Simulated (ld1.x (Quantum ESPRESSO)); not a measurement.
**A PAW potential for terbium, from input to tests**

Task: generate the file, and judge it by its errors in other configurations, its logarithmic derivatives, its ghosts and its cutoff.

Method: ld1.x (Quantum ESPRESSO) 7.5, PBE, scalar-relativistic.

## Step 1: The atom and the settings

The settings as typed:

| Item | Value |
| --- | --- |
| element | terbium (Tb, Z = 65) |
| type | PAW |
| frozen core | [Kr] 4d10 |
| valence charge | 19 |
| reference configuration | 4f9 5s2 5p6 5d0 6s1.75 6p0 (charge +0.25) |
| partial waves | 5s (bound): rcut 1.70, rcutus 2.20 bohr; 6s (bound): rcut 1.70, rcutus 2.20 bohr; 5p (bound): rcut 2.05, rcutus 2.60 bohr; 6p (bound, empty): rcut 2.05, rcutus 2.60 bohr; 5d (bound, empty): rcut 2.70, rcutus 3.50 bohr; 5d channel at 0.7 Ry: rcut 2.70, rcutus 3.50 bohr; 4f (bound): rcut 0.90, rcutus 1.05 bohr; 4f channel at 3.8 Ry: rcut 0.90, rcutus 1.05 bohr |
| local potential | all-electron potential smoothed inside 1.65 bohr (lloc = -2) |
| core correction | Bessel-smoothed model core, default radius (core density twice the valence density) |
| augmentation charge | PSQ, inside the norm-conserving radii |

## Step 2: The generation run

Tb.in reads:

```
 &input
   title='Tb', zed=65., rel=1, dft='PBE', iswitch=3,
   config='[Xe] 4f9 5d0 6s1.75 6p0',
   nld=4, rlderiv=3.80, eminld=-6.0, emaxld=5.0, deld=0.02
 /
 &inputp
   pseudotype=3, lpaw=.true., tm=.true., lloc=-2, rcloc=1.65,
   nlcc=.true., new_core_ps=.true.,
   which_augfun='PSQ', rmatch_augfun_nc=.true.,
   file_pseudopw='Tb.UPF', file_wfcaegen='ae.wfc', file_wfcncgen='nc.wfc', file_beta='beta', file_chi='chi', file_wfcusgen='us.wfc'
 /
8
5S  1  0   2.00   0.00  1.70  2.20  0.0
6S  2  0   1.75   0.00  1.70  2.20  0.0
5P  2  1   6.00   0.00  2.05  2.60  0.0
6P  3  1   0.00   0.00  2.05  2.60  0.0
5D  3  2   0.00   0.00  2.70  3.50  0.0
5D  3  2   0.00   0.70  2.70  3.50  0.0
4F  4  3   9.00   0.00  0.90  1.05  0.0
4F  4  3   0.00   3.80  0.90  1.05  0.0
 &test
   configts(1)='4f9 5s2 5p6 5d0 6s1.75 6p0'
 /
```

Launch:

```
ld1.x < Tb.in > Tb.out
```

Output in Tb.out (without the banner and most projector matrices):

```text
     Program LD1 v.7.5
     --------------------------- All-electron run ----------------------------

     Tb
     scalar relativistic calculation

     atomic number is 65.00
     dft =PBE   lsd =0 sic =0 latt =0  beta=0.20 tr2=1.0E-14
     Exchange-correlation= PBE
                           (   1   4   3   4   0   0   0)
     mesh =1263 r(mesh) =  99.54529 a.u. xmin = -7.00 dx = 0.01250
     1 Ry =  13.60569312 eV, c = 137.03599908

     n l     nl                  e(Ry)          e(Ha)          e(eV)
     1 0     1S 1( 2.00)     -3811.9142     -1905.9571    -51863.7347
     2 0     2S 1( 2.00)      -631.9789      -315.9894     -8598.5107
     2 1     2P 1( 6.00)      -561.5366      -280.7683     -7640.0940
     3 0     3S 1( 2.00)      -140.2527       -70.1263     -1908.2347
     3 1     3P 1( 6.00)      -118.5328       -59.2664     -1612.7205
     4 0     4S 1( 2.00)       -27.8633       -13.9317      -379.0998
     4 1     4P 1( 6.00)       -20.7143       -10.3571      -281.8319
     3 2     3D 1(10.00)       -90.2519       -45.1259     -1227.9393
     5 0     5S 1( 2.00)        -3.5991        -1.7996       -48.9687
     5 1     5P 1( 6.00)        -1.9340        -0.9670       -26.3132
     4 2     4D 1(10.00)       -10.9062        -5.4531      -148.3865
     4 3     4F 1( 9.00)        -0.3308        -0.1654        -4.5002
     5 2     5D 1( 0.00)        -0.1914        -0.0957        -2.6045
     6 0     6S 1( 1.75)        -0.3600        -0.1800        -4.8982
     6 1     6P 1( 0.00)        -0.1585        -0.0792        -2.1562

     final scf error:  8.0E-15 reached in  31 iterations

     Etot =  -23417.811136 Ry,  -11708.905568 Ha, -318615.551934 eV

     Ekin =   25206.908328 Ry,   12603.454164 Ha,  342957.459296 eV
     Encl =  -57225.343543 Ry,  -28612.671772 Ha, -778590.463105 eV
     Eh   =    9112.302018 Ry,    4556.151009 Ha,  123979.184902 eV
     Exc  =    -511.677940 Ry,    -255.838970 Ha,   -6961.733028 eV

     normalization and overlap integrals

     s(1S/1S) =  1.000000  <r> =   0.0215  <r2> =    0.0006  r(max) =   0.0136
     s(2S/2S) =  1.000000  <r> =   0.0915  <r2> =    0.0099  r(max) =   0.0772
     s(2P/2P) =  1.000000  <r> =   0.0809  <r2> =    0.0080  r(max) =   0.0632
     s(3S/3S) =  1.000000  <r> =   0.2393  <r2> =    0.0655  r(max) =   0.2205
     s(3P/3P) =  1.000000  <r> =   0.2381  <r2> =    0.0657  r(max) =   0.2150
     s(4S/4S) =  1.000000  <r> =   0.5414  <r2> =    0.3309  r(max) =   0.5031
     s(4P/4P) =  1.000000  <r> =   0.5736  <r2> =    0.3743  r(max) =   0.5289
     s(3D/3D) =  1.000000  <r> =   0.2165  <r2> =    0.0551  r(max) =   0.1761
     s(5S/5S) =  1.000000  <r> =   1.3267  <r2> =    1.9829  r(max) =   1.1772
     s(5P/5P) =  1.000000  <r> =   1.5727  <r2> =    2.8200  r(max) =   1.3507
     s(4D/4D) =  1.000000  <r> =   0.6238  <r2> =    0.4517  r(max) =   0.5491
     s(4F/4F) =  1.000000  <r> =   0.9083  <r2> =    1.1549  r(max) =   0.5561
     s(5D/5D) =  1.000000  <r> =   3.2170  <r2> =   13.0171  r(max) =   2.0920
     s(6S/6S) =  1.000000  <r> =   4.0486  <r2> =   18.6032  r(max) =   3.4491
     s(6P/6P) =  1.000000  <r> =   5.5760  <r2> =   35.5310  r(max) =   4.6558

     ------------------------ End of All-electron run ------------------------

     --------------------- Generating PAW atomic setup --------------------

      Generating local potential from pseudized AE potential:
      Matching radius rcloc =   1.6500
      Enforcing V''(0)=0 (lloc=-2)

      Local pseudo, rcloc= 1.650 Estimated cut-off energy=    11.64 Ry

      Computing core charge for nlcc:

       r > 0.79 : true rho core
      Core charge pseudized with two Bessel functions
      Integrated core pseudo-charge :  26.69
      Wfc-us  5S rcutus= 2.227  Estimated cut-off energy=    11.23 Ry
      Wfc-us  6S rcutus= 2.227  Estimated cut-off energy=    22.74 Ry
      Wfc-us  5P rcutus= 2.587  Estimated cut-off energy=    12.81 Ry
      Wfc-us  6P rcutus= 2.587  Estimated cut-off energy=    23.84 Ry
      Wfc-us  5D rcutus= 3.492  Estimated cut-off energy=     9.37 Ry
      Wfc-us  5D rcutus= 3.492  Estimated cut-off energy=    17.25 Ry
      Wfc-us  4F rcutus= 1.052  Estimated cut-off energy=   141.92 Ry
      Wfc-us  4F rcutus= 1.052  Estimated cut-off energy=   219.04 Ry

     Required augmentation: PSQ   radius:    3.500000

     Q pseudized with Bessel functions
     Expected ecutrho=     753.4914 due to l1=  2   l2=  3

     Estimated PAW energy = -728.389282 Ryd

     The PAW screened D coefficients
     4.06817     2.45913     0.00000     0.00000     0.00000     0.00000
     0.00000     0.00000
     2.45913     1.12650     0.00000     0.00000     0.00000     0.00000
     0.00000     0.00000
     0.00000     0.00000    -0.08349     0.59977     0.00000     0.00000
     0.00000     0.00000
     0.00000     0.00000     0.59977     0.25589     0.00000     0.00000
     0.00000     0.00000
     0.00000     0.00000     0.00000     0.00000    -0.06862     0.15807
     0.00000     0.00000
     0.00000     0.00000     0.00000     0.00000     0.15807    -0.05305
     0.00000     0.00000
     0.00000     0.00000     0.00000     0.00000     0.00000     0.00000
    -8.15270    -5.13145
     0.00000     0.00000     0.00000     0.00000     0.00000     0.00000
    -5.13145    -4.70503

     The PAW descreened D coefficients (US)
     0.12688    -0.44246     0.00000     0.00000     0.00000     0.00000
     0.00000     0.00000
    -0.44246    -0.67514     0.00000     0.00000     0.00000     0.00000
     0.00000     0.00000
     0.00000     0.00000     1.01694    -0.15668     0.00000     0.00000
     0.00000     0.00000
     0.00000     0.00000    -0.15668    -1.60836     0.00000     0.00000
     0.00000     0.00000
     0.00000     0.00000     0.00000     0.00000     0.55255     1.14438
     0.00000     0.00000
     0.00000     0.00000     0.00000     0.00000     1.14438     0.61342
     0.00000     0.00000
     0.00000     0.00000     0.00000     0.00000     0.00000     0.00000
    -5.30556    -3.32175
     0.00000     0.00000     0.00000     0.00000     0.00000     0.00000
    -3.32175    -3.63966

     ------------------- End of pseudopotential generation -------------------

     [... the all-electron block is printed once more ...]


     Computing logarithmic derivative in   3.78817
     Computing logarithmic derivative in   3.78817
     Computing the partial wave expansion
     R is outside the sphere for l=    0 j= 0.00
     R is outside the sphere for l=    0 j= 0.00
     R is outside the sphere for l=    1 j= 0.00
     R is outside the sphere for l=    1 j= 0.00
     R is outside the sphere for l=    2 j= 0.00
     R is outside the sphere for l=    2 j= 0.00
     R is outside the sphere for l=    3 j= 0.00
     R is outside the sphere for l=    3 j= 0.00

     ---------------------- Testing the pseudopotential ----------------------

     Tb
     scalar relativistic calculation

     atomic number is 65.00   valence charge is 19.00
     dft = SLA  PW   PBX  PBC   lsd =0 sic =0 latt =0  beta=0.20 tr2=1.0E-14
     mesh =1263 r(mesh) =  99.54529 xmin = -7.00 dx = 0.01250

     n l     nl             e AE (Ry)        e PS (Ry)    De AE-PS (Ry)
     4 3     4F   1( 9.00)       -0.33076       -0.33082        0.00006
     1 0     5S   1( 2.00)       -3.59913       -3.59918        0.00005
     2 1     5P   1( 6.00)       -1.93399       -1.93403        0.00005
     3 2     5D   1( 0.00)       -0.19143       -0.19146        0.00003
     2 0     6S   1( 1.75)       -0.36001       -0.36003        0.00002
     3 1     6P   1( 0.00)       -0.15848       -0.15850        0.00002

     eps = 7.2E-15  iter =  7

     Etot =  -23417.811136 Ry,  -11708.905568 Ha, -318615.551934 eV
     Etotps =  -728.389293 Ry,    -364.194646 Ha,   -9910.241193 eV

     Ekin =     492.727420 Ry,     246.363710 Ha,    6703.898074 eV
     Encl =    -951.842631 Ry,    -475.921316 Ha,  -12950.478741 eV
     Ehrt =     242.403777 Ry,     121.201889 Ha,    3298.071408 eV
     Ecxc =    -511.677860 Ry,    -255.838930 Ha,   -6961.731935 eV
     (Ecc =    -101.683943 Ry,     -50.841972 Ha,   -1383.480528 eV)

     ---------------------- End of pseudopotential test ----------------------
```

Run time: 2.9 s. Hardware: 1 thread of AMD EPYC 9R45, shared host. This counts the later configuration tests of the new file too.

All-electron and pseudo partial waves u(r) = r·R(r), from the program's wave files:

```csv
r (bohr),6p AE,6p PS,4f AE,4f PS
0.175,-0.0732,-0.0290,0.3069,0.0149
0.350,0.0745,-0.1078,0.8652,0.1781
0.525,0.0915,-0.2150,1.0628,0.5490
0.700,-0.0162,-0.3216,1.0142,0.8586
0.875,-0.1208,-0.4002,0.8853,0.8782
1.050,-0.1792,-0.4316,0.7488,0.7488
1.225,-0.1914,-0.4101,0.6270,0.6270
1.400,-0.1694,-0.3429,0.5239,0.5239
1.575,-0.1255,-0.2466,0.4384,0.4384
1.750,-0.0695,-0.1409,0.3682,0.3682
1.925,-0.0084,-0.0416,0.3105,0.3105
2.100,0.0533,0.0426,0.2632,0.2632
2.275,0.1128,0.1111,0.2242,0.2242
2.450,0.1685,0.1685,0.1921,0.1921
2.625,0.2196,0.2196,0.1653,0.1653
2.800,0.2656,0.2656,0.1431,0.1431
2.975,0.3065,0.3065,0.1244,0.1244
3.150,0.3424,0.3424,0.1087,0.1087
3.325,0.3734,0.3734,0.0953,0.0953
3.500,0.3998,0.3998,0.0839,0.0839
3.675,0.4216,0.4216,0.0741,0.0741
3.850,0.4391,0.4391,0.0657,0.0657
4.025,0.4524,0.4524,0.0583,0.0583
4.200,0.4620,0.4620,0.0518,0.0518
4.375,0.4681,0.4681,0.0461,0.0461
4.550,0.4710,0.4710,0.0411,0.0411
```

## Step 3: Testing the new file in other configurations

Tb.test.in reads:

```
 &input
   title='Tb', zed=65., rel=1, dft='PBE', iswitch=2,
   config='[Xe] 4f9 5d0 6s1.75 6p0'
 /
 &test
   file_pseudo='Tb.UPF', nconf=8,
   configts(1)='4f9 5s2 5p6 5d0 6s1.75 6p0',
   configts(2)='4f9 5s2 5p6 5d0 6s2 6p0',
   configts(3)='4f9 5s2 5p6 5d0 6s1 6p0',
   configts(4)='4f9 5s2 5p6 5d0 6s0 6p0',
   configts(5)='4f9 5s2 5p6 5d0 6s1 6p1',
   configts(6)='4f7 5s2 5p6 5d0 6s0 6p0',
   configts(7)='4f9 5s2 5p6 5d0.5 6s1.5 6p0',
   configts(8)='4f9 5s2 5p6 5d1 6s1 6p0'
 /
```

Launch:

```
ld1.x < Tb.test.in > Tb.test.out
```

Tb.test.out, the pseudopotential blocks:

```text
     ---------------------- Testing the pseudopotential ----------------------

     Tb
     scalar relativistic calculation

     atomic number is 65.00   valence charge is 19.00
     dft =SLA  PW   PBX  PBC   lsd =0 sic =0 latt =0  beta=0.20 tr2=1.0E-14
     mesh =1263 r(mesh) =  99.54529 xmin = -7.00 dx = 0.01250

     n l     nl             e AE (Ry)        e PS (Ry)    De AE-PS (Ry)
     4 3     4F   1( 9.00)       -0.33076       -0.33082        0.00006
     1 0     5S   1( 2.00)       -3.59913       -3.59918        0.00005
     2 1     5P   1( 6.00)       -1.93399       -1.93403        0.00005
     3 2     5D   1( 0.00)       -0.19143       -0.19146        0.00003
     2 0     6S   1( 1.75)       -0.36001       -0.36003        0.00002
     3 1     6P   1( 0.00)       -0.15848       -0.15850        0.00002

     eps = 7.2E-15  iter =  7

     Etot =  -23417.811136 Ry,  -11708.905568 Ha, -318615.551934 eV
     Etotps =  -728.389293 Ry,    -364.194646 Ha,   -9910.241194 eV

     Ekin =     492.727420 Ry,     246.363710 Ha,    6703.898074 eV
     Encl =    -951.842631 Ry,    -475.921316 Ha,  -12950.478741 eV
     Ehrt =     242.403777 Ry,     121.201889 Ha,    3298.071408 eV
     Ecxc =    -511.677860 Ry,    -255.838930 Ha,   -6961.731935 eV
     (Ecc =    -101.683943 Ry,     -50.841972 Ha,   -1383.480528 eV)

     ---------------------- End of pseudopotential test ----------------------

     ---------------------- Testing the pseudopotential ----------------------

     Tb
     [...]
     n l     nl             e AE (Ry)        e PS (Ry)    De AE-PS (Ry)
     4 3     4F   1( 9.00)       -0.22265       -0.22280        0.00015
     1 0     5S   1( 2.00)       -3.48997       -3.49002        0.00005
     2 1     5P   1( 6.00)       -1.82491       -1.82496        0.00005
     3 2     5D   1( 0.00)       -0.09556       -0.09569        0.00013
     2 0     6S   1( 2.00)       -0.27228       -0.27231        0.00003
     3 1     6P   1( 0.00)       -0.08613       -0.08616        0.00003

     eps = 5.2E-15  iter = 12

     Etot =  -23417.890058 Ry,  -11708.945029 Ha, -318616.625721 eV
     Etotps =  -728.468253 Ry,    -364.234127 Ha,   -9911.315501 eV
     dEtot_ae =      -0.078922 Ry
     dEtot_ps =      -0.078960 Ry,   Delta E=       0.000038 Ry

     [...]
     ---------------------- End of pseudopotential test ----------------------

     ---------------------- Testing the pseudopotential ----------------------

     Tb
     [...]
     n l     nl             e AE (Ry)        e PS (Ry)    De AE-PS (Ry)
     4 3     4F   1( 9.00)       -0.68946       -0.68925       -0.00020
     1 0     5S   1( 2.00)       -3.96157       -3.96167        0.00011
     2 1     5P   1( 6.00)       -2.29533       -2.29543        0.00010
     3 2     5D   1( 0.00)       -0.51132       -0.51231        0.00099
     2 0     6S   1( 1.00)       -0.64230       -0.64231        0.00001
     3 1     6P   1( 0.00)       -0.39677       -0.39677        0.00000

     eps = 1.1E-15  iter = 10

     Etot =  -23417.437082 Ry,  -11708.718541 Ha, -318610.462666 eV
     Etotps =  -728.015069 Ry,    -364.007534 Ha,   -9905.149616 eV
     dEtot_ae =       0.374054 Ry
     dEtot_ps =       0.374224 Ry,   Delta E=      -0.000170 Ry

     [...]
     ---------------------- End of pseudopotential test ----------------------

     ---------------------- Testing the pseudopotential ----------------------

     Tb
     [...]
     n l     nl             e AE (Ry)        e PS (Ry)    De AE-PS (Ry)
     4 3     4F   1( 9.00)       -1.23653       -1.23592       -0.00061
     1 0     5S   1( 2.00)       -4.51437       -4.51457        0.00020
     2 1     5P   1( 6.00)       -2.84375       -2.84394        0.00020
     3 2     5D   1( 0.00)       -0.99868       -1.00471        0.00603  !
     2 0     6S   1( 0.00)       -1.05344       -1.05357        0.00013
     3 1     6P   1( 0.00)       -0.73916       -0.73890       -0.00026

     eps = 3.5E-15  iter = 13

     Etot =  -23416.590081 Ry,  -11708.295041 Ha, -318598.938631 eV
     Etotps =  -727.167708 Ry,    -363.583854 Ha,   -9893.620687 eV
     dEtot_ae =       1.221055 Ry
     dEtot_ps =       1.221585 Ry,   Delta E=      -0.000529 Ry

     [...]
     ---------------------- End of pseudopotential test ----------------------

     ---------------------- Testing the pseudopotential ----------------------

     Tb
     [...]
     n l     nl             e AE (Ry)        e PS (Ry)    De AE-PS (Ry)
     4 3     4F   1( 9.00)       -0.32500       -0.32257       -0.00243
     1 0     5S   1( 2.00)       -3.59597       -3.59588       -0.00008
     2 1     5P   1( 6.00)       -1.92982       -1.92964       -0.00017
     3 2     5D   1( 0.00)       -0.17041       -0.16995       -0.00047
     2 0     6S   1( 1.00)       -0.32952       -0.32895       -0.00057
     3 1     6P   1( 1.00)       -0.13148       -0.13191        0.00043

     eps = 3.7E-15  iter = 21

     Etot =  -23417.697965 Ry,  -11708.848982 Ha, -318614.012157 eV
     Etotps =  -728.276517 Ry,    -364.138258 Ha,   -9908.706795 eV
     dEtot_ae =       0.113172 Ry
     dEtot_ps =       0.112776 Ry,   Delta E=       0.000395 Ry

     [...]
     ---------------------- End of pseudopotential test ----------------------
```

3 tests gave no usable energy difference (4f7 5s2 5p6 5d0 6s0 6p0; 4f9 5s2 5p6 5d0.5 6s1.5 6p0; 4f9 5s2 5p6 5d1 6s1 6p0); the test run stopped with "negative rho".

Energies count from the reference configuration 4f9 5s2 5p6 5d0 6s1.75 6p0; the error is all-electron less pseudo.

| valence configuration | charge | ΔE all-electron (eV) | error AE − PS (meV) |
| --- | --- | --- | --- |
| 4f9 5s2 5p6 5d0 6s2 6p0 | 0 | -1.074 | +0.5 |
| 4f9 5s2 5p6 5d0 6s1 6p0 | +1 | 5.089 | -2.3 |
| 4f9 5s2 5p6 5d0 6s0 6p0 | +2 | 16.613 | -7.2 |
| 4f9 5s2 5p6 5d0 6s1 6p1 | 0 | 1.540 | +5.4 |

## Step 4: Does it scatter like the atom?

Taken from the files of the generation run. The phase is arctan(r·u′/u) with u = r·R, unwrapped, with energies in Ry. A pole is an energy at which the radial function vanishes at the test radius. The pseudo phase is shifted by a multiple of π to meet the all-electron one at the reference energy. Levels narrower than the energy grid can be missing from the poles. Left out: p, d, where the overlap operator is not positive , so their phases aren't trusted. The last column is the largest difference on the grid between −1 and +1 Ry.

| channel | radius (bohr) | reference (Ry) | poles AE | poles PS | window around the reference with phases within 0.05 rad (Ry) | largest difference near zero (rad) |
| --- | --- | --- | --- | --- | --- | --- |
| s | 3.79 | -0.36 | -3.59, 0.61, 4.92 | -3.59, 0.61, 4.17 | below 2.0 | 0.001 |
| f | 3.79 | -0.33 | -0.33, 2.02 | -0.33, 2.02 | the whole range | 0.001 |

Phases (rad) along the scan:

```csv
E (Ry),s AE,s PS,f AE,f PS
-6.00,1.457,1.457,1.466,1.466
-5.48,1.451,1.451,1.461,1.461
-4.96,1.444,1.444,1.456,1.456
-4.44,1.435,1.435,1.450,1.450
-3.92,1.423,1.423,1.443,1.443
-3.40,-1.726,-1.726,1.434,1.434
-2.88,-1.746,-1.746,1.424,1.424
-2.36,-1.772,-1.772,1.410,1.410
-1.84,-1.813,-1.813,1.393,1.393
-1.32,-1.893,-1.893,1.367,1.367
-0.80,-2.138,-2.138,1.327,1.327
-0.28,-3.845,-3.845,-1.804,-1.804
0.24,-4.590,-4.590,-2.021,-2.021
0.76,-4.745,-4.746,-2.811,-2.810
1.28,-4.846,-4.849,-4.371,-4.371
1.80,-4.991,-5.009,-4.654,-4.654
2.32,-5.550,-5.800,-4.779,-4.779
2.84,-7.324,-7.478,-4.923,-4.923
3.36,-7.661,-7.723,-5.532,-5.532
3.88,-7.762,-7.816,-7.475,-7.475
4.40,-7.816,-7.886,-7.723,-7.722
4.92,-7.854,-8.000,-7.805,-7.805
```

## Step 5: Cutoff and ghost test in a Bessel basis

A separate test, outside the generator: the pseudo-atom's Hamiltonian at the reference potential is diagonalised in spherical Bessel functions j_l(qr) that vanish at 20 bohr, with q² up to the cutoff.

No cutoffs are read. The overlap operator is not positive in p, d (lowest eigenvalue -2.382), so the test is not defined there. The ghost test is not conclusive.

## Step 6: Outcome

| quantity | value |
| --- | --- |
| cutoffs | not determined |
| bound ghosts | not determined |
| largest test error (AE − PS) | -7.2 meV, for 4f9 5s2 5p6 5d0 6s0 6p0 (3 tests unsolved) |
| largest phase difference near zero energy, channels read | 0.001 rad |
| lowest eigenvalue of the overlap (Bessel basis) | -2.382 (d) |
| density cutoff estimated by the generator | 753 Ry |

What this shows: The overlap operator is not positive definite in p, d, so a plane-wave run would break down once the basis is large enough. By total energies transferability is good where solved: the largest error is 7.2 meV on 16.6 eV, for 4f9 5s2 5p6 5d0 6s0 6p0. The test run broke off, so later configurations gave nothing; the verdict rests on few tests. No cutoffs are read. Ghosts could not be judged. Near zero energy the phases of the channels with partial waves that could be evaluated agree within 0.001 rad. These are tests on the free atom; a crystal test is still owed.
